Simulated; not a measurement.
# Sr+ (doublet): energies up the ladder

Aim: energies up the ladder, for Sr+ (doublet), with the cost of each level. Charge +1. Spin multiplicity 2.

Method: the levels named in each step.

## 1. The starting structure

Structure file:

```xyz
1

Sr    0.0000    0.0000    0.0000
```

## 2. Single point, PBE0/def2-TZVPP

File input.yaml:

```yaml
crystal:
  periodic: [false, false, false]
  atoms:
    - { symbol: Sr, position_ang: [0.0, 0.0, 0.0] }
magnetization:
  spin_polarized: true
  initial_magnetization: 1
total_charge: 1
basis:
  gaussian: { orbitals: def2-TZVPP }
hamiltonian:
  xc: pbe0
```

Command:

```sh
dft run input.yaml --threads 1 --pin off --max-ram 2560MiB --backend cpu --events-out ev --progress --plain --runs-dir out
```

The log of the run:

```text
Warning: RAYON_NUM_THREADS=1 ignored (pool sized by the plan → 1); use --threads N
Engine: dft, aarch64-unknown-linux-gnu
Functional definition: PBE0
  parameter a = 0.25
  parameter kappa = 0.804
  parameter beta = 0.06672455060314922
  exchange = (1 - a)*pbe_x(kappa = kappa, mu = beta*pi^2/3) + a*exact_x
  correlation = pbe_c(beta = beta)
244 factors; their error is unknown
mean field evaluation 1: about -829.1310 eV, gradient 1.3e0 eV
mean field evaluation 2: about -829.1423 eV, gradient 3.4e-1 eV
mean field evaluation 4: about -829.1625 eV, gradient 4.1e-2 eV
mean field evaluation 8: about -829.1626 eV, gradient 5.1e-5 eV
mean field -829.16256786 eV, -30.4711623424 hartree, gradient 5.1e-5 eV, S^2 0.750140; 2 other end points of the search recorded, 0 dependent functions left out
reference -829.16259448 eV, -30.4711633205 hartree; 5, 4 occupied and 35, 36 virtual orbitals, 244 factors
Total energy: -829.16259448 eV, -30.4711633205 hartree
```

It took 1.4 s on 1 thread of Arm Neoverse N1, shared host; peak memory 0.088 GiB.

## 3. Single point, PBE/def2-TZVPP

input.yaml: that of step 2 with these lines changed.

```diff
@@ -11,2 +11,2 @@
 hamiltonian:
-  xc: pbe0
+  xc: pbe
```

Command:

```sh
dft run input.yaml --threads 1 --pin off --max-ram 2560MiB --backend cpu --events-out ev --progress --plain --runs-dir out
```

The log of the run:

```text
Warning: RAYON_NUM_THREADS=1 ignored (pool sized by the plan → 1); use --threads N
Engine: dft, aarch64-unknown-linux-gnu
Functional definition: PBE
  parameter kappa = 0.804
  parameter beta = 0.06672455060314922
  exchange = pbe_x(kappa = kappa, mu = beta*pi^2/3)
  correlation = pbe_c(beta = beta)
244 factors; their error is unknown
mean field evaluation 1: about -829.2352 eV, gradient 1.8e0 eV
mean field evaluation 2: about -829.2490 eV, gradient 7.8e-1 eV
mean field evaluation 4: about -829.2511 eV, gradient 7.6e-3 eV
mean field evaluation 8: about -829.2511 eV, gradient 2.9e-5 eV
mean field evaluation 16: about -827.5573 eV, gradient 4.4e0 eV
mean field -829.25108490 eV, -30.4744152834 hartree, gradient 2.9e-5 eV, S^2 0.750111; 2 other end points of the search recorded, 0 dependent functions left out
reference -829.25111946 eV, -30.4744165536 hartree; 5, 4 occupied and 35, 36 virtual orbitals, 244 factors
Total energy: -829.25111946 eV, -30.4744165536 hartree
```

Wall time 1.6 s (1 thread of Arm Neoverse N1, shared host); peak memory 0.087 GiB.

## 4. Single point, r2SCAN/def2-TZVPP

input.yaml: that of step 3 with these lines changed.

```diff
@@ -11,2 +11,2 @@
 hamiltonian:
-  xc: pbe
+  xc: r2scan
```

Command:

```sh
dft run input.yaml --threads 1 --pin off --max-ram 2560MiB --backend cpu --events-out ev --progress --plain --runs-dir out
```

The log of the run:

```text
Warning: RAYON_NUM_THREADS=1 ignored (pool sized by the plan → 1); use --threads N
Engine: dft, aarch64-unknown-linux-gnu
Functional definition: r2SCAN
  parameter k0 = 0.174
  parameter k1 = 0.065
  parameter a1 = 4.9479
  exchange = r2scan_x(k0 = k0, k1 = k1, a1 = a1)
  correlation = r2scan_c
244 factors; their error is unknown
mean field evaluation 1: about -829.6346 eV, gradient 1.6e0 eV
mean field evaluation 2: about -829.6477 eV, gradient 5.0e-1 eV
mean field evaluation 4: about -829.6482 eV, gradient 2.9e-2 eV
mean field evaluation 8: about -829.6482 eV, gradient 4.8e-5 eV
mean field evaluation 16: about -829.6482 eV, gradient 4.9e-5 eV
mean field -829.64820227 eV, -30.4890090778 hartree, gradient 4.9e-5 eV, S^2 0.750395; 2 other end points of the search recorded, 0 dependent functions left out
reference -829.64821601 eV, -30.4890095825 hartree; 5, 4 occupied and 35, 36 virtual orbitals, 244 factors
Total energy: -829.64821601 eV, -30.4890095825 hartree
```

Wall time 3 s (1 thread of Arm Neoverse N1, shared host); peak memory 0.12 GiB.

## 5. Single point, B3LYP/def2-TZVPP

input.yaml: that of step 4 with these lines changed.

```diff
@@ -11,2 +11,2 @@
 hamiltonian:
-  xc: r2scan
+  xc: { name: B3LYP }
```

Command:

```sh
dft run input.yaml --threads 1 --pin off --max-ram 2560MiB --backend cpu --events-out ev --progress --plain --runs-dir out
```

The log of the run:

```text
Warning: RAYON_NUM_THREADS=1 ignored (pool sized by the plan → 1); use --threads N
Engine: dft, aarch64-unknown-linux-gnu
Functional definition: B3LYP
  parameter a0 = 0.2
  parameter ax = 0.72
  parameter ac = 0.81
  exchange = (1 - a0 - ax)*slater_x + ax*b88_x + a0*exact_x
  correlation = (1 - ac)*vwn_rpa_c + ac*lyp_c
244 factors; their error is unknown
mean field evaluation 1: about -829.6974 eV, gradient 1.4e0 eV
mean field evaluation 2: about -829.7079 eV, gradient 4.3e-1 eV
mean field evaluation 4: about -829.7243 eV, gradient 3.2e-2 eV
mean field evaluation 8: about -829.7243 eV, gradient 2.9e-5 eV
mean field -829.72434962 eV, -30.4918074413 hartree, gradient 2.9e-5 eV, S^2 0.750049; 2 other end points of the search recorded, 0 dependent functions left out
reference -829.72450731 eV, -30.4918132363 hartree; 5, 4 occupied and 35, 36 virtual orbitals, 244 factors
Total energy: -829.72450731 eV, -30.4918132363 hartree
```

Wall time 1.6 s (1 thread of Arm Neoverse N1, shared host); peak memory 0.087 GiB.

## 6. Single point, wB97M-V/def2-TZVPP

input.yaml: that of step 5 with these lines changed.

```diff
@@ -11,2 +11,2 @@
 hamiltonian:
-  xc: { name: B3LYP }
+  xc: { name: wB97M-V }
```

Command:

```sh
dft run input.yaml --threads 1 --pin off --max-ram 2560MiB --backend cpu --events-out ev --progress --plain --runs-dir out
```

The log of the run, shortened:

```text
Warning: RAYON_NUM_THREADS=1 ignored (pool sized by the plan → 1); use --threads N
[...]
Functional definition: wB97M-V
[...]
  gx(w, u) = 1 - cx + cx01*u + cx10*w
  gss(w, u) = css00 + css04*u^4 + css10*w + css20*w^2 + css43*w^4*u^3
  gos(w, u) = cos00 + cos10*w + (cos20 + cos21*u)*w^2 + (cos60 + cos61*u)*w^6
[...]
      + integral(e_c_pw_mod_opposite_spin*gos(b97_w_opposite, b97_u_opposite)) + vv10(b, c)
244 factors; their error is unknown
77 factors; integrals over basis functions are off by at most 3.5e-5 eV
[...]
mean field -827.56638482 eV, -30.4125036976 hartree, gradient 3.6e-5 eV, S^2 0.750082; 4 other end points of the search recorded, 0 dependent functions left out
reference -827.56642005 eV, -30.4125049923 hartree; 5, 4 occupied and 35, 36 virtual orbitals, 244 factors
Total energy: -827.56642005 eV, -30.4125049923 hartree
```

Run time: 7.9 s. Hardware: 1 thread of Arm Neoverse N1, shared host; peak memory 0.22 GiB.

## 7. Single point, B2PLYP/def2-TZVPP

input.yaml: that of step 6 with these lines changed.

```diff
@@ -11,2 +11,2 @@
 hamiltonian:
-  xc: { name: wB97M-V }
+  xc: { name: B2PLYP }
```

Command:

```sh
dft run input.yaml --threads 1 --pin off --max-ram 2560MiB --backend cpu --events-out ev --progress --plain --runs-dir out
```

The log of the run:

```text
Warning: RAYON_NUM_THREADS=1 ignored (pool sized by the plan → 1); use --threads N
Engine: dft, aarch64-unknown-linux-gnu
Functional definition: B2PLYP
  parameter a = 0.53
  parameter c = 0.27
  exchange = (1 - a)*b88_x + a*exact_x
  correlation = (1 - c)*lyp_c + c*(mp2_os + mp2_ss)
253 factors; integrals over basis functions are off by at most 9.9e-5 eV
mean field evaluation 1: about -826.2050 eV, gradient 9.8e-1 eV
mean field evaluation 2: about -826.2050 eV, gradient 9.7e-1 eV
mean field evaluation 4: about -826.2222 eV, gradient 5.6e-2 eV
mean field evaluation 8: about -826.2222 eV, gradient 2.1e-4 eV
mean field -826.22223949 eV, -30.3631072679 hartree, gradient 4.8e-6 eV, S^2 0.750106; 0 other end points of the search recorded, 0 dependent functions left out
reference -826.22234170 eV, -30.3631110239 hartree; 5, 4 occupied and 35, 36 virtual orbitals, 253 factors
second order -5.73623683 eV of doubles, -0.00000000 eV of singles
Total energy: -827.77112565 eV, -30.4200277841 hartree
```

Wall time 1.5 s (1 thread of Arm Neoverse N1, shared host); peak memory 0.091 GiB.

## 8. Single point, LDA/def2-TZVPP

input.yaml: that of step 7 with these lines changed.

```diff
@@ -11,2 +11,2 @@
 hamiltonian:
-  xc: { name: B2PLYP }
+  xc: lda
```

Command:

```sh
dft run input.yaml --threads 1 --pin off --max-ram 2560MiB --backend cpu --events-out ev --progress --plain --runs-dir out
```

The log of the run:

```text
Warning: RAYON_NUM_THREADS=1 ignored (pool sized by the plan → 1); use --threads N
Engine: dft, aarch64-unknown-linux-gnu
Functional definition: SPW92
  exchange = slater_x
  correlation = pw_c
244 factors; their error is unknown
mean field evaluation 1: about -826.1912 eV, gradient 1.1e0 eV
mean field evaluation 2: about -826.1967 eV, gradient 5.0e-1 eV
mean field evaluation 4: about -826.1971 eV, gradient 7.5e-3 eV
mean field evaluation 8: about -826.1971 eV, gradient 5.5e-5 eV
mean field evaluation 16: about -824.3628 eV, gradient 4.2e0 eV
mean field -826.19711823 eV, -30.3621840785 hartree, gradient 5.4e-5 eV, S^2 0.750119; 2 other end points of the search recorded, 0 dependent functions left out
reference -826.19714089 eV, -30.3621849112 hartree; 5, 4 occupied and 35, 36 virtual orbitals, 244 factors
Total energy: -826.19714089 eV, -30.3621849112 hartree
```

It took 0.81 s on 1 thread of Arm Neoverse N1, shared host; peak memory 0.079 GiB.

## 9. Single point, PBE0/def2-SVP

input.yaml: that of step 8 with these lines changed.

```diff
@@ -9,4 +9,4 @@
 basis:
-  gaussian: { orbitals: def2-TZVPP }
+  gaussian: { orbitals: def2-SVP }
 hamiltonian:
-  xc: lda
+  xc: pbe0
```

Command:

```sh
dft run input.yaml --threads 1 --pin off --max-ram 2560MiB --backend cpu --events-out ev --progress --plain --runs-dir out
```

The log of the run:

```text
Warning: RAYON_NUM_THREADS=1 ignored (pool sized by the plan → 1); use --threads N
Engine: dft, aarch64-unknown-linux-gnu
Functional definition: PBE0
  parameter a = 0.25
  parameter kappa = 0.804
  parameter beta = 0.06672455060314922
  exchange = (1 - a)*pbe_x(kappa = kappa, mu = beta*pi^2/3) + a*exact_x
  correlation = pbe_c(beta = beta)
208 factors; their error is unknown
mean field evaluation 1: about -828.8801 eV, gradient 7.9e-1 eV
mean field evaluation 2: about -828.8885 eV, gradient 9.4e-2 eV
mean field evaluation 4: about -828.8989 eV, gradient 2.5e-2 eV
mean field evaluation 8: about -828.8989 eV, gradient 5.3e-5 eV
mean field -828.89889974 eV, -30.4614727176 hartree, gradient 7.1e-7 eV, S^2 0.750144; 2 other end points of the search recorded, 0 dependent functions left out
reference -828.89892892 eV, -30.4614737900 hartree; 5, 4 occupied and 18, 19 virtual orbitals, 208 factors
Total energy: -828.89892892 eV, -30.4614737900 hartree
```

Run time: 0.94 s. Hardware: 1 thread of Arm Neoverse N1, shared host; peak memory 0.083 GiB.

## 10. Single point, PBE/def2-SVP

input.yaml: that of step 9 with these lines changed.

```diff
@@ -11,2 +11,2 @@
 hamiltonian:
-  xc: pbe0
+  xc: pbe
```

Command:

```sh
dft run input.yaml --threads 1 --pin off --max-ram 2560MiB --backend cpu --events-out ev --progress --plain --runs-dir out
```

The log of the run:

```text
Warning: RAYON_NUM_THREADS=1 ignored (pool sized by the plan → 1); use --threads N
Engine: dft, aarch64-unknown-linux-gnu
Functional definition: PBE
  parameter kappa = 0.804
  parameter beta = 0.06672455060314922
  exchange = pbe_x(kappa = kappa, mu = beta*pi^2/3)
  correlation = pbe_c(beta = beta)
201 factors; their error is unknown
mean field evaluation 1: about -828.9750 eV, gradient 9.5e-1 eV
mean field evaluation 2: about -828.9810 eV, gradient 2.5e-1 eV
mean field evaluation 4: about -828.9684 eV, gradient 1.8e-2 eV
mean field evaluation 8: about -828.9684 eV, gradient 4.3e-5 eV
mean field evaluation 16: about -827.3527 eV, gradient 2.5e0 eV
mean field -828.96836107 eV, -30.4640253745 hartree, gradient 4.3e-5 eV, S^2 0.750113; 2 other end points of the search recorded, 0 dependent functions left out
reference -828.96839925 eV, -30.4640267774 hartree; 5, 4 occupied and 18, 19 virtual orbitals, 201 factors
Total energy: -828.96839925 eV, -30.4640267774 hartree
```

Wall time 1.1 s (1 thread of Arm Neoverse N1, shared host); peak memory 0.083 GiB.

## 11. Total energies

| level | energy (eV) | CPU time |
| --- | --- | --- |
| PBE0/def2-TZVPP | -829.1626 | 1.4 s |
| PBE/def2-TZVPP | -829.2511 | 1.6 s |
| r2SCAN/def2-TZVPP | -829.6482 | 3 s |
| B3LYP/def2-TZVPP | -829.7245 | 1.6 s |
| wB97M-V/def2-TZVPP | -827.5664 | 7.8 s |
| B2PLYP/def2-TZVPP | -827.7711 | 1.5 s |
| LDA/def2-TZVPP | -826.1971 | 0.79 s |
| PBE0/def2-SVP | -828.8989 | 0.92 s |
| PBE/def2-SVP | -828.9684 | 1 s |

## 12. Results

```
              quantity        value
energy at PBE/def2-SVP  -828.968 eV
```

These totals serve in differences with atoms or fragments at the same level; alone they don't rank the methods. Heavy atoms carry effective core potentials in def2 sets, and spin-orbit coupling is left out.
